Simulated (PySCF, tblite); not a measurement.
# C5H7BrCl radical: geometry, infrared bands and EPR parameters

What infrared bands and EPR parameters should C5H7BrCl radical (`C=C(C)[C@H](Cl)[CH]Br`) show?

Computed with tblite 0.8.0 and PySCF 2.14.0, with density-fitted response routines of our own, on a single molecule in the gas phase. Atoms are numbered from 0 throughout.

## 1. Starting geometry

14 atoms, charge 0, multiplicity 2; geometry from: force field or distance geometry start.

Bonds of the start (Å): C0–C1 1.34, C1–C2 1.51, C1–C3 1.52, C3–Cl4 1.79, C3–C5 1.49, C5–Br6 1.85, C0–H7 1.09, C0–H8 1.08, C2–H9 1.10, C2–H10 1.11, C2–H11 1.09, C3–H12 1.08, C5–H13 1.08.

## 2. Optimising the geometry with GFN2-xTB

Job settings and geometry (Å):

```
{"job": {"kind": "relax", "xc": "GFN2-xTB", "basis": "xTB"}, "charge": 0, "multiplicity": 2}
C     -0.672000     1.668300    -0.435400
C     -0.416300     0.378300    -0.205700
C     -1.387400    -0.484500     0.563400
C      0.883500    -0.255800    -0.674800
Cl     0.529800    -1.533000    -1.872600
C      1.668300    -0.867200     0.438600
Br     3.014900     0.114700     1.248200
H     -1.598600     2.137600    -0.094100
H      0.017400     2.307300    -0.973200
H     -1.731300    -1.330800    -0.041700
H     -2.295800     0.081100     0.840200
H     -0.955500    -0.866100     1.485800
H      1.491500     0.473200    -1.190500
H      1.450800    -1.823500     0.889600
```

The run is started by

```
OMP_NUM_THREADS=1 python probes_run.py task.json out
```

This one command runs all jobs of the session in turn.

The program printed:

```text
step      E/eV     max force
  0    -620.71165    1.057
  1    -620.74281    0.405
  2    -620.75439    0.382
  3    -620.75970    0.238
  4    -620.76390    0.156
  5    -620.76739    0.186
  6    -620.76988    0.149
  7    -620.77169    0.112
  8    -620.77259    0.095
  9    -620.77344    0.131
 10    -620.77430    0.120
 11    -620.77505    0.069
 12    -620.77568    0.059
 13    -620.77639    0.100
 14    -620.77732    0.141
 15    -620.77832    0.120
 16    -620.77910    0.094
 17    -620.77961    0.068
 18    -620.78000    0.056
 19    -620.78035    0.051
 20    -620.78067    0.056
 21    -620.78106    0.062
 22    -620.78168    0.086
 23    -620.78274    0.132
 24    -620.78420    0.133
 25    -620.78571    0.098
 26    -620.78698    0.084
 27    -620.78810    0.106
 28    -620.78962    0.156
 29    -620.79167    0.151
 30    -620.79398    0.131
 31    -620.79612    0.144
 32    -620.79723    0.234
 33    -620.80052    0.175
 34    -620.80290    0.148
 35    -620.80563    0.157
 36    -620.80822    0.160
 37    -620.81131    0.210
 38    -620.81619    0.231
 39    -620.82169    0.179
 40    -620.82641    0.137
 41    -620.82846    0.250
 42    -620.83149    0.184
 43    -620.83529    0.152
 44    -620.83844    0.148
 45    -620.84269    0.136
 46    -620.84545    0.132
 47    -620.84661    0.178
 48    -620.84834    0.090
 49    -620.84932    0.088
 50    -620.85127    0.059
 51    -620.85161    0.036
 52    -620.85183    0.036
 53    -620.85196    0.033
 54    -620.85218    0.030
 55    -620.85235    0.028
 56    -620.85249    0.025
 57    -620.85259    0.030
 58    -620.85271    0.033
 59    -620.85286    0.030
 60    -620.85302    0.028
 61    -620.85315    0.024
 62    -620.85325    0.021
 63    -620.85332    0.019
 64    -620.85337    0.015
 65    -620.85341    0.017
 66    -620.85346    0.023
 67    -620.85356    0.029
 68    -620.85371    0.036
 69    -620.85390    0.038
 70    -620.85412    0.037
 71    -620.85436    0.038
 72    -620.85471    0.051
 73    -620.85521    0.052
 74    -620.85571    0.045
 75    -620.85598    0.040
 76    -620.85612    0.034
 77    -620.85626    0.029
 78    -620.85643    0.024
 79    -620.85659    0.024
 80    -620.85668    0.019
 81    -620.85671    0.016
 82    -620.85674    0.015
 83    -620.85678    0.014
 84    -620.85682    0.014
 85    -620.85686    0.016
 86    -620.85689    0.014
 87    -620.85693    0.019
 88    -620.85697    0.021
 89    -620.85702    0.015
 90    -620.85705    0.009
```

Step by step: (not every step is listed)

```csv
step,energy from step 0 (eV),largest force (eV/Å)
0,0.0000,1.0566
1,-0.0312,0.4047
2,-0.0427,0.3819
3,-0.0480,0.2376
4,-0.0523,0.1560
5,-0.0557,0.1860
6,-0.0582,0.1489
7,-0.0600,0.1120
8,-0.0609,0.0948
15,-0.0667,0.1195
22,-0.0700,0.0864
29,-0.0800,0.1507
36,-0.0966,0.1604
43,-0.1236,0.1521
50,-0.1396,0.0585
57,-0.1409,0.0300
64,-0.1417,0.0153
71,-0.1427,0.0377
78,-0.1448,0.0245
85,-0.1452,0.0157
86,-0.1452,0.0141
87,-0.1453,0.0193
88,-0.1453,0.0210
89,-0.1454,0.0153
90,-0.1454,0.0088
```

Distances of close pairs at the start and the end, largest changes first:

```csv
bond,before (Å),after (Å),change (Å)
C3–Cl4,1.786,1.922,+0.136
C3–C5,1.493,1.436,-0.057
C1–C3,1.520,1.496,-0.025
C2–H10,1.105,1.086,-0.019
C0–H7,1.093,1.076,-0.017
C1–C2,1.510,1.497,-0.012
C0–C1,1.335,1.325,-0.010
C3–H12,1.080,1.089,+0.009
```

The next job starts from the end point, and lists it.

## 3. Vibrational analysis with GFN2-xTB

Job settings and geometry (Å):

```
{"job": {"kind": "ir", "xc": "GFN2-xTB", "basis": "xTB"}, "charge": 0, "multiplicity": 2}
C     -0.802318     1.664360    -0.483924
C     -0.446228     0.434564    -0.141040
C     -1.365802    -0.513244     0.564295
C      0.923446    -0.064355    -0.476339
Cl     0.657312    -1.303555    -1.921469
C      1.614584    -0.762349     0.570746
Br     3.466844    -0.804474     0.627994
H     -1.785182     2.044261    -0.265231
H     -0.132878     2.337206    -0.992106
H     -1.330847    -1.493199     0.092732
H     -2.386204    -0.141958     0.536185
H     -1.072522    -0.625372     1.607737
H      1.534419     0.702332    -0.951264
H      1.124697    -1.474689     1.209519
```

The program printed:

```text
mode    cm-1     km/mol
  1      50.5      0.68
  2      61.8      0.50
  3     141.9      2.28
  4     149.7      1.83
  5     182.1      0.86
  6     239.3      7.17
  7     269.2      8.97
  8     359.7     10.20
  9     445.1      2.43
 10     461.6      6.49
 11     494.8     14.77
 12     545.4     21.82
 13     712.7      3.11
 14     761.6      1.03
 15     861.5      2.71
 16     903.3     28.00
 17     958.1      1.73
 18    1030.8     12.48
 19    1042.7      1.98
 20    1104.2     20.47
 21    1175.7     14.03
 22    1182.6      1.32
 23    1267.7     13.53
 24    1308.5     27.12
 25    1393.7     24.79
 26    1418.2      1.77
 27    1475.1      6.56
 28    1480.9      5.43
 29    1707.1     12.99
 30    2982.0      8.68
 31    3005.0     17.63
 32    3032.7     16.59
 33    3056.6     16.87
 34    3109.6      7.72
 35    3119.3      4.96
 36    3136.5     30.87
```

Which atoms move in the most intense modes:

```csv
cm⁻¹,km/mol,atoms
545,21.8,"C1 36 %, C3 24 %"
903,28.0,"H7 41 %, H8 33 %, C0 23 %"
1104,20.5,"H12 72 %, C3 12 %"
1308,27.1,"C3 32 %, H12 31 %, C5 15 %, H13 12 %"
1394,24.8,"H9 26 %, H11 24 %, H10 18 %, C2 16 %"
3005,17.6,H11 90 %
3057,16.9,H10 93 %
3136,30.9,"H7 57 %, H8 33 %"
```

## 4. g tensor and hyperfine couplings: B3LYP/def2-TZVP-core+pcH-1

Same as in step 3 but for these lines:

```diff
@@ -1,2 +1,2 @@
-{"job": {"kind": "ir", "xc": "GFN2-xTB", "basis": "xTB"}, "charge": 0, "multiplicity": 2}
+{"job": {"kind": "epr", "basis": "pcH-1"}, "charge": 0, "multiplicity": 2}
 C     -0.802318     1.664360    -0.483924
```

With the program's defaults for keys left out, this is: UKS B3LYP, def2-TZVP-core on Br, pcH-1 on C Cl H, non-relativistic, mean-field spin-orbit, GIAO.

The program printed:

```text
UKS, coarse grid
  cycle   1  E = -3229.00499043  |g| = 1.60e+00
  cycle   2  E = -3228.98112673  |g| = 6.86e-01
  cycle   3  E = -3229.02787143  |g| = 4.17e-01
  cycle   4  E = -3229.08748987  |g| = 1.35e-01
  cycle   5  E = -3229.09581878  |g| = 2.96e-02
  cycle   6  E = -3229.09626860  |g| = 7.41e-03
  cycle   7  E = -3229.09629904  |g| = 4.09e-03
  cycle   8  E = -3229.09630874  |g| = 1.53e-03
  cycle   9  E = -3229.09631296  |g| = 5.35e-04
UKS, final grid
  cycle   1  E = -3229.09627843  |g| = 6.15e-04
  cycle   2  E = -3229.09627828  |g| = 8.52e-04
  cycle   3  E = -3229.09627862  |g| = 1.09e-04
  cycle   4  E = -3229.09627863  |g| = 5.82e-05
  cycle   5  E = -3229.09627863  |g| = 3.69e-05
  cycle   6  E = -3229.09627863  |g| = 1.59e-05
E = -3229.09627863 Eh   <S^2> = 0.7562 (exact 0.7500)
g shifts (ppm)      1          2          3
  rmc          -208       -208       -208
  gc            -14         31         41
  oz_so       -2246      21909      28733
  total       -2468      21732      28566
hyperfine (MHz)  atom isotope    a_iso     a_fc   dipolar eigenvalues
    0   13C       0.23       0.20     -1.47     -0.71      2.18
    1   13C      10.00      10.04     -1.99     -1.42      3.42
    2   13C      -0.31      -0.31     -0.63     -0.30      0.93
    3   13C       4.62       4.79     -4.73      0.34      4.38
    4  35Cl      34.09      32.72    -33.25    -31.13     64.38
    5   13C     107.52     104.56    -73.09    -71.55    144.64
    6  79Br       9.22      14.93   -147.68    -86.18    233.86
    7    1H      -0.20      -0.21     -1.20     -0.71      1.90
    8    1H      -0.35      -0.37     -1.19     -0.54      1.73
    9    1H      -0.09      -0.08     -2.18     -1.46      3.64
   10    1H       0.04       0.04     -1.01     -0.84      1.85
   11    1H      -0.71      -0.70     -2.66     -2.20      4.86
   12    1H      10.07      10.04     -5.53     -2.85      8.37
   13    1H     -51.27     -51.82    -32.83     -2.67     35.49
```

Run time: 4 min. Hardware: 1 thread of Arm Neoverse V1, shared host; peak memory 1.3 GiB.

Principal g values 1.99985, 2.02405, 2.03088; g(iso) = 2.01826, against 2.00232 for a free electron.

Mean a(iso) over the nuclei that a row names, and the largest dipolar term of the row (other rows stand at the frozen geometry):

```csv
nuclei,isotope,a(iso) (MHz),"a(iso) (G, at g = 2.0023)",largest dipolar term (MHz)
C5,13C,107.5,38.4,144.6
H13,1H,-51.3,-18.3,35.5
Cl4,35Cl,34.1,12.2,64.4
H12,1H,10.1,3.6,8.4
C1,13C,10.0,3.6,3.4
Br6,79Br,9.2,3.3,233.9
C3,13C,4.6,1.6,-4.7
H8,1H,-0.4,-0.1,1.7
C2,13C,-0.3,-0.1,0.9
"H9, H10, H11",1H,-0.3,-0.1,4.9
C0,13C,0.2,0.1,2.2
H7,1H,-0.2,-0.1,1.9
```

Mulliken spin populations:

C0 0.01; C1 0.00; C2 0.00; C3 -0.07; Cl4 0.16; C5 0.84; Br6 0.09; H7 0.00; H8 0.00; H9 0.00; H10 0.00; H11 0.00; H12 0.00; H13 -0.03

In first order the couplings over 0.8 MHz of 1H, 35Cl, 79Br give 64 distinct lines over 68.3 G, if the averaged nuclei exchange fast; the same motion can average rows kept apart here too.

Orbitals, density, ELF and potential are computed afterwards from the orbital file.

ELF in a plane through or near 7 of the atoms.

Ten even steps from ' ' (0.00) to '@' (1.00):
```
                                                        
                                                        
                                ..                      
                            ..##%%**..                  
                    ..==..  **@@@@@@**                  
        ..====::    **@@##  ++@@@@@@++..                
      ::++%%%%**..  %%@@@@--..%%@@##**##%%**..          
      ==##%%%%##::  ++@@%%--..++::==%%@@@@@@++          
    ::**##==--**==::++++--##++####==%%@@@@@@++          
    --##%%::::++##++%%%%++%%::..**----####++..          
    --##%%%%****##::::**----**%%##::                    
    ::**%%##**--++####++    **##++**%%%%==              
      ::==--..  **@@@@@@    **--::%%@@@@@@++            
        ..      **@@@@%%  ..##%%**##@@@@@@==            
                ..####    ..==++--::--++--              
                            ......                      
                                                        
                                                        
                                                        
                                                        
```
The map spans 12.2 Å across and 9.7 Å up, centred on the molecule. Atoms in the plane (x, y in Å): C0 (1.5, 1.2), C1 (0.6, 0.2), C2 (1.0, -1.2), C5 (-1.8, -0.3), H7 (2.5, 1.0), H8 (1.2, 2.2), H13 (-1.7, -1.3).

log10 of the density (e/Å³) in the same plane.

Ten even steps from ' ' (-4.0) to '@' (1.7):
```
                                                        
                                                        
                            ..::::::....                
            ....  ........::----------::..              
      ..::::::::::::--------==++++++==--::..            
    ..::------------========++**##**++==--::..          
  ..::--==++++++====++****++++**####**++++==::..        
..::--==++******++++++******++**%%@@####**==--..        
..::==++**####********####**##########****==--..        
..::==++**######**############%%##****++++==::..        
..::--++********##%%%%##****####****++==----::          
..::--==++++++++**####**++++**####****++==--..          
  ..::----======++**##**==++**##%%####**==--..          
    ..::::------==++++++==++**####****++==--..          
        ......::--====----==++++++++====--::..          
              ..::::::::::--======----::::..            
                        ..::::::::::....                
                            ........                    
                                                        
                                                        
```
The map spans 12.2 Å across and 9.7 Å up, centred on the molecule. Atoms in the plane (x, y in Å): C0 (1.5, 1.2), C1 (0.6, 0.2), C2 (1.0, -1.2), C5 (-1.8, -0.3), H7 (2.5, 1.0), H8 (1.2, 2.2), H13 (-1.7, -1.3).

On the surface of density 0.002 e/bohr³ the electrostatic potential runs from -0.89 V near Cl4 to 1.23 V near H13.

The spin density lies nearest to C5 56 %; Br6 15 %; Cl4 14 %; H13 7 %.

## 5. What came out

| quantity | value |
| --- | --- |
| strongest single infrared mode (GFN2-xTB) | 3136 cm⁻¹, 31 km/mol |
| zero-point energy (GFN2-xTB) | 63.8 kcal/mol |
| g(iso) (B3LYP) | 2.01826 |
| ⟨S²⟩ | 0.756 (exact 0.75) |
| largest a(iso) (averaged by class) | 13C on C5, 107.5 MHz |
| potential on the surface of density 0.002 e/bohr³, 1st and 99th percentile | -0.89 V and 1.23 V |

Relaxing lowered the energy by 0.145 eV in 90 steps; the close pair that moved most is C3–Cl4, from 1.786 to 1.922 Å. All 36 modes are real, so the xTB geometry is a minimum. The strongest single mode, at 3136 cm⁻¹, moves mainly H7 and H8. Unscaled tight-binding wavenumbers are off by several per cent, some by more. Its intensities can rank the bands wrongly. Most of the unpaired spin sits on C5 (0.84 e). The isotropic g lies 15.9 ppt above the free-electron value. The hyperfine terms hold no scalar relativity, which the heavier nuclei need. These values are for one conformer; the search (at its own cheap level) found 2 more, at 1.22, 2.08 kcal/mol, and measured spectra average over such forms.
